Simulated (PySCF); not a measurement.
# B, B⁺: excitation energies in x2c-TZVPPall, part 4 of 4

Aim: the excitation energy of boron from differences of total energies, at each level of theory, and how far each lands from the tabulated value where there is one.

PySCF 2.14.0; x2c-TZVPPall, the spin-free X2C one-electron Hamiltonian (Gaussian nucleus). The scripts are equivalent inputs of a driver's runs. Earlier steps stand in the parts before.

## 8. B⁺ [He] 2s1 2p1, s spin flipped: the ladder of methods

Level: UHF.

The input, input.py:

```python
from pyscf import gto, scf, dft, mp, cc
import basis_set_exchange as bse
mol = gto.M(atom="B 0 0 0", charge=1, spin=0, symmetry="D2h",
            basis=gto.basis.parse(bse.get_basis("x2c-TZVPPall", elements=["B"], fmt="nwchem")),
            nucmod="G")
mf = scf.UHF(mol).sfx2c1e()
mf.irrep_nelec = {'Ag': (1, 2), 'B2u': (1, 0)}
mf.kernel()
```

The log of the run:

```text
damping factor = 0
level_shift factor = 0
DIIS = <class 'pyscf.scf.diis.CDIIS'>
diis_start_cycle = 1
diis_space = 10
diis_damp = 0
SCF conv_tol = 1e-09
SCF conv_tol_grad = None
number electrons alpha = 2  beta = 2
cycle= 1 E= -24.0218301344263  delta_E= -0.00141  |g|= 0.0116  |ddm|= 0.0245
cycle= 2 E= -24.0219412720007  delta_E= -0.000111  |g|= 0.00338  |ddm|= 0.00748
cycle= 3 E= -24.0219526717869  delta_E= -1.14e-05  |g|= 0.000205  |ddm|= 0.00342
cycle= 4 E= -24.0219527260384  delta_E= -5.43e-08  |g|= 4.27e-05  |ddm|= 0.000378
cycle= 5 E= -24.021952729519  delta_E= -3.48e-09  |g|= 7.89e-06  |ddm|= 0.000131
cycle= 6 E= -24.0219527296221  delta_E= -1.03e-10  |g|= 3e-07  |ddm|= 2.61e-05
converged SCF energy = -24.0219527296221  <S^2> = 1.0000318  2S+1 = 2.2360964
```

CPU time 0.11 s on a shared host, the integrals not counted.

The occupied shells:

```tsv
shell	electrons	mean orbital energy (eV)	spread (eV)	rms radius (bohr)
1s β	1	-223.26	0	0.379
1s α	1	-222.30	0	0.379
2s β	1	-24.013	0	1.95
2p α	1	-17.784	0	2.06
```

⟨S²⟩ = 1.000, ⟨L²⟩ = 2.01.

Spin-orbit constants on these orbitals (cm⁻¹; bare nucleus, screened nucleus, mean field): 2p 31.86, 19.11, 14.55.

With the s spin flipped the determinant is a mixture of two multiplicities, not a spectroscopic state.

Level: LDA.

input.py, as changed from the run before:

```diff
@@ -5,3 +5,3 @@
             nucmod="G")
-mf = scf.UHF(mol).sfx2c1e()
+mf = dft.UKS(mol, xc="LDA,VWN").sfx2c1e()
 mf.irrep_nelec = {'Ag': (1, 2), 'B2u': (1, 0)}
```

The log of the run:

```text
damping factor = 0
level_shift factor = 0
DIIS = <class 'pyscf.scf.diis.CDIIS'>
diis_start_cycle = 1
diis_space = 10
diis_damp = 0
SCF conv_tol = 1e-09
SCF conv_tol_grad = None
number electrons alpha = 2  beta = 2
XC functionals = LDA,VWN
    P. A. M. Dirac.,  Math. Proc. Cambridge Philos. Soc. 26, 376 (1930)
    F. Bloch.,  Z. Phys. 57, 545 (1929)
    S. H. Vosko, L. Wilk, and M. Nusair.,  Can. J. Phys. 58, 1200 (1980)
cycle= 1 E= -23.8371528478969  delta_E= -0.00359  |g|= 0.0191  |ddm|= 0.0638
cycle= 2 E= -23.837178602379  delta_E= -2.58e-05  |g|= 0.00206  |ddm|= 0.00463
cycle= 3 E= -23.8371788958338  delta_E= -2.93e-07  |g|= 5.65e-05  |ddm|= 0.00062
cycle= 4 E= -23.8371788982181  delta_E= -2.38e-09  |g|= 1.05e-05  |ddm|= 8.09e-05
cycle= 5 E= -23.8371788982897  delta_E= -7.17e-11  |g|= 2.73e-07  |ddm|= 2.14e-05
converged SCF energy = -23.8371788982897  <S^2> = 1.0000043  2S+1 = 2.2360718
```

It used 0.05 s of CPU time after the integrals (shared host).

Level: PBE.

input.py, as changed from the run before:

```diff
@@ -5,3 +5,3 @@
             nucmod="G")
-mf = dft.UKS(mol, xc="LDA,VWN").sfx2c1e()
+mf = dft.UKS(mol, xc="PBE").sfx2c1e()
 mf.irrep_nelec = {'Ag': (1, 2), 'B2u': (1, 0)}
```

The log of the run:

```text
damping factor = 0
level_shift factor = 0
DIIS = <class 'pyscf.scf.diis.CDIIS'>
diis_start_cycle = 1
diis_space = 10
diis_damp = 0
SCF conv_tol = 1e-09
SCF conv_tol_grad = None
number electrons alpha = 2  beta = 2
XC functionals = PBE
    J. P. Perdew, K. Burke, and M. Ernzerhof.,  Phys. Rev. Lett. 77, 3865 (1996)
    J. P. Perdew, K. Burke, and M. Ernzerhof.,  Phys. Rev. Lett. 78, 1396 (1997)
    J. P. Perdew, K. Burke, and M. Ernzerhof.,  Phys. Rev. Lett. 77, 3865 (1996)
    J. P. Perdew, K. Burke, and M. Ernzerhof.,  Phys. Rev. Lett. 78, 1396 (1997)
cycle= 1 E= -24.0948937396515  delta_E= -0.00271  |g|= 0.00711  |ddm|= 0.0657
cycle= 2 E= -24.0949302767809  delta_E= -3.65e-05  |g|= 0.00111  |ddm|= 0.00939
cycle= 3 E= -24.0949312526642  delta_E= -9.76e-07  |g|= 0.000282  |ddm|= 0.00188
cycle= 4 E= -24.0949312993126  delta_E= -4.66e-08  |g|= 1.5e-05  |ddm|= 0.000447
cycle= 5 E= -24.094931299415  delta_E= -1.02e-10  |g|= 3.29e-07  |ddm|= 1.94e-05
converged SCF energy = -24.094931299415  <S^2> = 1.0000042  2S+1 = 2.2360717
```

It used 0.08 s of CPU time after the integrals (shared host).

Level: PBE0.

input.py, as changed from the run before:

```diff
@@ -5,3 +5,3 @@
             nucmod="G")
-mf = dft.UKS(mol, xc="PBE").sfx2c1e()
+mf = dft.UKS(mol, xc="PBE0").sfx2c1e()
 mf.irrep_nelec = {'Ag': (1, 2), 'B2u': (1, 0)}
```

The log of the run:

```text
damping factor = 0
level_shift factor = 0
DIIS = <class 'pyscf.scf.diis.CDIIS'>
diis_start_cycle = 1
diis_space = 10
diis_damp = 0
SCF conv_tol = 1e-09
SCF conv_tol_grad = None
number electrons alpha = 2  beta = 2
XC functionals = PBE0
    C. Adamo and V. Barone.,  J. Chem. Phys. 110, 6158 (1999)
    M. Ernzerhof and G. E. Scuseria.,  J. Chem. Phys. 110, 5029 (1999)
cycle= 1 E= -24.0971405692857  delta_E= -0.00203  |g|= 0.0076  |ddm|= 0.049
cycle= 2 E= -24.0971845049966  delta_E= -4.39e-05  |g|= 0.00132  |ddm|= 0.00567
cycle= 3 E= -24.0971860664947  delta_E= -1.56e-06  |g|= 5.76e-05  |ddm|= 0.00131
cycle= 4 E= -24.0971860690849  delta_E= -2.59e-09  |g|= 7.44e-06  |ddm|= 0.000115
cycle= 5 E= -24.097186069146  delta_E= -6.11e-11  |g|= 1.37e-06  |ddm|= 1.57e-05
converged SCF energy = -24.097186069146  <S^2> = 1.0000081  2S+1 = 2.2360752
```

It used 0.08 s of CPU time after the integrals (shared host).

Level: r2SCAN.

input.py, as changed from the run before:

```diff
@@ -5,3 +5,3 @@
             nucmod="G")
-mf = dft.UKS(mol, xc="PBE0").sfx2c1e()
+mf = dft.UKS(mol, xc="R2SCAN").sfx2c1e()
 mf.irrep_nelec = {'Ag': (1, 2), 'B2u': (1, 0)}
```

The log of the run:

```text
damping factor = 0
level_shift factor = 0
DIIS = <class 'pyscf.scf.diis.CDIIS'>
diis_start_cycle = 1
diis_space = 10
diis_damp = 0
SCF conv_tol = 1e-09
SCF conv_tol_grad = None
number electrons alpha = 2  beta = 2
XC functionals = R2SCAN
    J. W. Furness, A. D. Kaplan, J. Ning, J. P. Perdew, and J. Sun.,  J. Phys. Chem. Lett. 11, 8208-8215 (2020)
    J. W. Furness, A. D. Kaplan, J. Ning, J. P. Perdew, and J. Sun.,  J. Phys. Chem. Lett. 11, 9248-9248 (2020)
    J. W. Furness, A. D. Kaplan, J. Ning, J. P. Perdew, and J. Sun.,  J. Phys. Chem. Lett. 11, 8208-8215 (2020)
    J. W. Furness, A. D. Kaplan, J. Ning, J. P. Perdew, and J. Sun.,  J. Phys. Chem. Lett. 11, 9248-9248 (2020)
cycle= 1 E= -24.1216967206451  delta_E= -0.00281  |g|= 0.00915  |ddm|= 0.0553
cycle= 2 E= -24.1217643622604  delta_E= -6.76e-05  |g|= 0.00149  |ddm|= 0.0118
cycle= 3 E= -24.121766601684  delta_E= -2.24e-06  |g|= 0.000106  |ddm|= 0.0029
cycle= 4 E= -24.1217666134852  delta_E= -1.18e-08  |g|= 1.9e-05  |ddm|= 0.000321
cycle= 5 E= -24.1217666140624  delta_E= -5.77e-10  |g|= 1.31e-06  |ddm|= 6.58e-05
converged SCF energy = -24.1217666140624  <S^2> = 1.0000244  2S+1 = 2.2360898
```

CPU time 0.16 s on a shared host, the integrals not counted.

Level: M06-L.

input.py, as changed from the run before:

```diff
@@ -5,3 +5,3 @@
             nucmod="G")
-mf = dft.UKS(mol, xc="R2SCAN").sfx2c1e()
+mf = dft.UKS(mol, xc="M06L").sfx2c1e()
 mf.irrep_nelec = {'Ag': (1, 2), 'B2u': (1, 0)}
```

The log of the run:

```text
damping factor = 0
level_shift factor = 0
DIIS = <class 'pyscf.scf.diis.CDIIS'>
diis_start_cycle = 1
diis_space = 10
diis_damp = 0
SCF conv_tol = 1e-09
SCF conv_tol_grad = None
number electrons alpha = 2  beta = 2
XC functionals = M06L
    Y. Zhao and D. G. Truhlar.,  J. Chem. Phys. 125, 194101 (2006)
    Y. Zhao and D. G. Truhlar.,  J. Chem. Phys. 125, 194101 (2006)
    Y. Zhao and D. G. Truhlar.,  Theor. Chem. Acc. 120, 215 (2008)
cycle= 1 E= -24.1365802752095  delta_E= -0.00173  |g|= 0.00525  |ddm|= 0.112
cycle= 2 E= -24.1365981914267  delta_E= -1.79e-05  |g|= 0.00083  |ddm|= 0.00826
cycle= 3 E= -24.1365987843452  delta_E= -5.93e-07  |g|= 0.000156  |ddm|= 0.00175
cycle= 4 E= -24.136598807266  delta_E= -2.29e-08  |g|= 1.58e-05  |ddm|= 0.000438
cycle= 5 E= -24.1365988075097  delta_E= -2.44e-10  |g|= 1.05e-06  |ddm|= 4.64e-05
converged SCF energy = -24.1365988075097  <S^2> = 1.0000281  2S+1 = 2.2360931
```

It used 0.17 s of CPU time after the integrals (shared host).

Level: B2PLYP.

input.py, as changed from the run before:

```diff
@@ -5,3 +5,3 @@
             nucmod="G")
-mf = dft.UKS(mol, xc="M06L").sfx2c1e()
+mf = dft.UKS(mol, xc="0.53*HF + 0.47*B88, 0.73*LYP").sfx2c1e()
 mf.irrep_nelec = {'Ag': (1, 2), 'B2u': (1, 0)}
```

The log of the run:

```text
damping factor = 0
level_shift factor = 0
DIIS = <class 'pyscf.scf.diis.CDIIS'>
diis_start_cycle = 1
diis_space = 10
diis_damp = 0
SCF conv_tol = 1e-09
SCF conv_tol_grad = None
number electrons alpha = 2  beta = 2
XC functionals = 0.53*HF + 0.47*B88, 0.73*LYP
    A. D. Becke.,  Phys. Rev. A 38, 3098 (1988)
    C. Lee, W. Yang, and R. G. Parr.,  Phys. Rev. B 37, 785 (1988)
    B. Miehlich, A. Savin, H. Stoll, and H. Preuss.,  Chem. Phys. Lett. 157, 200 (1989)
cycle= 1 E= -24.1042434871518  delta_E= -0.00164  |g|= 0.00889  |ddm|= 0.0438
cycle= 2 E= -24.1043045986154  delta_E= -6.11e-05  |g|= 0.00192  |ddm|= 0.00636
cycle= 3 E= -24.1043081875881  delta_E= -3.59e-06  |g|= 0.000128  |ddm|= 0.00229
cycle= 4 E= -24.1043082129555  delta_E= -2.54e-08  |g|= 2.45e-05  |ddm|= 0.000348
cycle= 5 E= -24.1043082139575  delta_E= -1e-09  |g|= 2.31e-06  |ddm|= 7.93e-05
cycle= 6 E= -24.1043082139639  delta_E= -6.36e-12  |g|= 1.31e-07  |ddm|= 6.08e-06
converged SCF energy = -24.1043082139639  <S^2> = 1.0000165  2S+1 = 2.2360827
```

CPU time 0.1 s on a shared host, the integrals not counted.

Script and log cover the SCF part. The PT2 part, added by the driver, -0.04385 hartree before scaling by 0.27, brings the total to -24.116149 hartree.

Level: TPSSh.

input.py, as changed from the run before:

```diff
@@ -5,3 +5,3 @@
             nucmod="G")
-mf = dft.UKS(mol, xc="0.53*HF + 0.47*B88, 0.73*LYP").sfx2c1e()
+mf = dft.UKS(mol, xc="TPSSH").sfx2c1e()
 mf.irrep_nelec = {'Ag': (1, 2), 'B2u': (1, 0)}
```

The log of the run:

```text
damping factor = 0
level_shift factor = 0
DIIS = <class 'pyscf.scf.diis.CDIIS'>
diis_start_cycle = 1
diis_space = 10
diis_damp = 0
SCF conv_tol = 1e-09
SCF conv_tol_grad = None
number electrons alpha = 2  beta = 2
XC functionals = TPSSH
    V. N. Staroverov, G. E. Scuseria, J. Tao, and J. P. Perdew.,  J. Chem. Phys. 119, 12129 (2003)
cycle= 1 E= -24.1423446534073  delta_E= -0.00202  |g|= 0.00831  |ddm|= 0.0475
cycle= 2 E= -24.1423934652903  delta_E= -4.88e-05  |g|= 0.00141  |ddm|= 0.00692
cycle= 3 E= -24.1423950441696  delta_E= -1.58e-06  |g|= 0.00013  |ddm|= 0.00141
cycle= 4 E= -24.1423950510592  delta_E= -6.89e-09  |g|= 8.53e-06  |ddm|= 0.000181
cycle= 5 E= -24.1423950511538  delta_E= -9.47e-11  |g|= 1.04e-06  |ddm|= 2.93e-05
converged SCF energy = -24.1423950511538  <S^2> = 1.0000131  2S+1 = 2.2360797
```

CPU time 0.18 s on a shared host, the integrals not counted.

Level: PW91.

input.py, as changed from the run before:

```diff
@@ -5,3 +5,3 @@
             nucmod="G")
-mf = dft.UKS(mol, xc="TPSSH").sfx2c1e()
+mf = dft.UKS(mol, xc="PW91,PW91").sfx2c1e()
 mf.irrep_nelec = {'Ag': (1, 2), 'B2u': (1, 0)}
```

The log of the run:

```text
damping factor = 0
level_shift factor = 0
DIIS = <class 'pyscf.scf.diis.CDIIS'>
diis_start_cycle = 1
diis_space = 10
diis_damp = 0
SCF conv_tol = 1e-09
SCF conv_tol_grad = None
number electrons alpha = 2  beta = 2
XC functionals = PW91,PW91
    J. P. Perdew. In P. Ziesche and H. Eschrig, editors, Proceedings of the 75. WE-Heraeus-Seminar and 21st Annual International Symposium on Electronic Structure of Solids, 11. Berlin, 1991. Akademie Verlag.
    J. P. Perdew, J. A. Chevary, S. H. Vosko, K. A. Jackson, M. R. Pederson, D. J. Singh, and C. Fiolhais.,  Phys. Rev. B 46, 6671 (1992)
    J. P. Perdew, J. A. Chevary, S. H. Vosko, K. A. Jackson, M. R. Pederson, D. J. Singh, and C. Fiolhais.,  Phys. Rev. B 48, 4978 (1993)
    J. P. Perdew. In P. Ziesche and H. Eschrig, editors, Proceedings of the 75. WE-Heraeus-Seminar and 21st Annual International Symposium on Electronic Structure of Solids, 11. Berlin, 1991. Akademie Verlag.
    J. P. Perdew, J. A. Chevary, S. H. Vosko, K. A. Jackson, M. R. Pederson, D. J. Singh, and C. Fiolhais.,  Phys. Rev. B 46, 6671 (1992)
    J. P. Perdew, J. A. Chevary, S. H. Vosko, K. A. Jackson, M. R. Pederson, D. J. Singh, and C. Fiolhais.,  Phys. Rev. B 48, 4978 (1993)
cycle= 1 E= -24.1172644518996  delta_E= -0.00278  |g|= 0.00721  |ddm|= 0.0724
cycle= 2 E= -24.1173035425914  delta_E= -3.91e-05  |g|= 0.00127  |ddm|= 0.0104
cycle= 3 E= -24.1173047082617  delta_E= -1.17e-06  |g|= 0.000322  |ddm|= 0.00215
cycle= 4 E= -24.1173047648918  delta_E= -5.66e-08  |g|= 1.45e-05  |ddm|= 0.000472
cycle= 5 E= -24.1173047650597  delta_E= -1.68e-10  |g|= 3.26e-07  |ddm|= 2.95e-05
converged SCF energy = -24.1173047650597  <S^2> = 1.000004  2S+1 = 2.2360716
```

It used 0.09 s of CPU time after the integrals (shared host).

## 9. B⁺ [He] 2s1 2p1, s spin flipped, continued

Level: MP2 (valence).

input.py, as its differences from that of step 8:

```diff
@@ -5,4 +5,5 @@
             nucmod="G")
-mf = dft.UKS(mol, xc="PW91,PW91").sfx2c1e()
+mf = scf.UHF(mol).sfx2c1e()
 mf.irrep_nelec = {'Ag': (1, 2), 'B2u': (1, 0)}
 mf.kernel()
+mp.UMP2(mf, frozen=1).kernel()
```

This step left no log, only its results.

With 2 electrons correlated, the MP2 correlation energy is -0.03017 hartree (0.00000 same spin, -0.03017 opposite spin); the SCS form gives -0.03620. Largest pairs of shells: 2s-2p -0.0302, 2s-2s 0.0000, 2p-2p 0.0000.

Level: MP2 (valence and next inner shell).

input.py, as changed from the run before:

```diff
@@ -8,2 +8,2 @@
 mf.kernel()
-mp.UMP2(mf, frozen=1).kernel()
+mp.UMP2(mf, frozen=0).kernel()
```

No log was kept for this step.

With 4 electrons correlated, the MP2 correlation energy is -0.04539 hartree (-0.00068 same spin, -0.04472 opposite spin); the SCS form gives -0.05389. Largest pairs of shells: 2s-2p -0.0302, 1s-1s -0.0126, 1s-2s -0.0015, 1s-2p -0.0012, 2s-2s 0.0000.

## 10. How the shells move

Highest occupied Hartree-Fock shell of each state: B [He] 2s1 2p2 2p α at -9.697 eV; B⁺ [He] 2p2 2p α at -18.993 eV; B⁺ [He] 2s1 2p1 2p α at -20.579 eV; B⁺ [He] 2s1 2p1, s spin flipped 2p α at -17.784 eV.

## 11. The energy differences

Excitation energy: B [He] 2s2 2p1 (2P) → B [He] 2s1 2p2 (4P).

```tsv
method	value (eV)
UHF	2.194
LDA	3.288
PBE	3.276
PBE0	3.223
r2SCAN	2.940
M06-L	3.315
B2PLYP	3.569
TPSSh	3.524
PW91	3.282
ROHF	2.088
MP2 (valence)	3.078
SCS-MP2 (valence)	3.441
MP2 (valence and next inner shell)	3.075
SCS-MP2 (valence and next inner shell)	3.440
```

Excitation energy: B⁺ [He] 2s2 (1S) → B⁺ [He] 2p2 (3P).

```tsv
method	value (eV)	error (eV)
UHF	10.956	-1.310
LDA	9.978	-2.287
PBE	10.013	-2.252
PBE0	10.421	-1.844
r2SCAN	10.119	-2.146
M06-L	10.229	-2.036
B2PLYP	11.111	-1.155
TPSSh	10.484	-1.781
PW91	10.006	-2.260
MP2 (valence)	11.741	-0.524
SCS-MP2 (valence)	12.053	-0.212
MP2 (valence and next inner shell)	11.705	-0.560
SCS-MP2 (valence and next inner shell)	12.030	-0.235
```

Reference: 12.265 eV (measured; NIST levels, between the centres of gravity of the two terms). Errors of the correlated levels include the incompleteness of this basis.

Excitation energy: B⁺ [He] 2s2 (1S) → B⁺ [He] 2s1 2p1 (3P).

```tsv
method	value (eV)	error (eV)
UHF	3.143	-1.488
LDA	4.082	-0.549
PBE	3.973	-0.657
PBE0	3.937	-0.694
r2SCAN	3.614	-1.017
M06-L	3.908	-0.723
B2PLYP	4.179	-0.452
TPSSh	4.036	-0.595
PW91	3.970	-0.661
MP2 (valence)	4.028	-0.603
SCS-MP2 (valence)	4.274	-0.357
MP2 (valence and next inner shell)	4.026	-0.605
SCS-MP2 (valence and next inner shell)	4.275	-0.356
```

Reference: 4.631 eV (measured; NIST levels, between the centres of gravity of the two terms). Errors of the correlated levels include the incompleteness of this basis.

## 12. The energy differences, continued

Excitation energy: B⁺ [He] 2s2 (1S) → B⁺ [He] 2s1 2p1, s spin flipped.

```tsv
method	value (eV)
UHF	6.033
LDA	5.606
PBE	5.542
PBE0	5.725
r2SCAN	5.438
M06-L	5.602
B2PLYP	5.826
TPSSh	5.674
PW91	5.551
MP2 (valence)	6.176
SCS-MP2 (valence)	6.205
MP2 (valence and next inner shell)	6.160
SCS-MP2 (valence and next inner shell)	6.195
```

The upper determinant mixes two multiplicities, so it lies between the two terms.

The differences also use runs on B [He] 2s2 2p1 (2P), B⁺ [He] 2s2 (1S), which are not shown here.

## 13. What came out

What follows sums up all 4 parts.

```
                                            quantity                                                                       value
                 excitation energy, B → [He] 2s1 2p2                      UHF 2.194, MP2 (valence and next inner shell) 3.075 eV
                    excitation energy, B⁺ → [He] 2p2  UHF 10.956, MP2 (valence and next inner shell) 11.705 eV; reference 12.265
                excitation energy, B⁺ → [He] 2s1 2p1     UHF 3.143, MP2 (valence and next inner shell) 4.026 eV; reference 4.631
excitation energy, B⁺ → [He] 2s1 2p1, s spin flipped                      UHF 6.033, MP2 (valence and next inner shell) 6.160 eV
```

Each level's miss (mean over 2 differences):

```tsv
method	mean absolute miss against the measured values (with the measured fine structure taken into account where it is known) (eV)
UHF	1.399
LDA	1.418
PBE	1.455
PBE0	1.269
r2SCAN	1.581
M06-L	1.380
B2PLYP	0.803
TPSSh	1.188
PW91	1.460
MP2 (valence)	0.564
SCS-MP2 (valence)	0.285
MP2 (valence and next inner shell)	0.582
SCS-MP2 (valence and next inner shell)	0.296
```

What this shows: SCS-MP2 (valence) lands nearest to the measured values (mean absolute error over 2 measured values 0.28 eV), level with SCS-MP2 (valence and next inner shell); r2SCAN misses by most (1.58 eV). PBE is off by -2.25, -0.66 eV. The basis is finite, and no extrapolation was made.
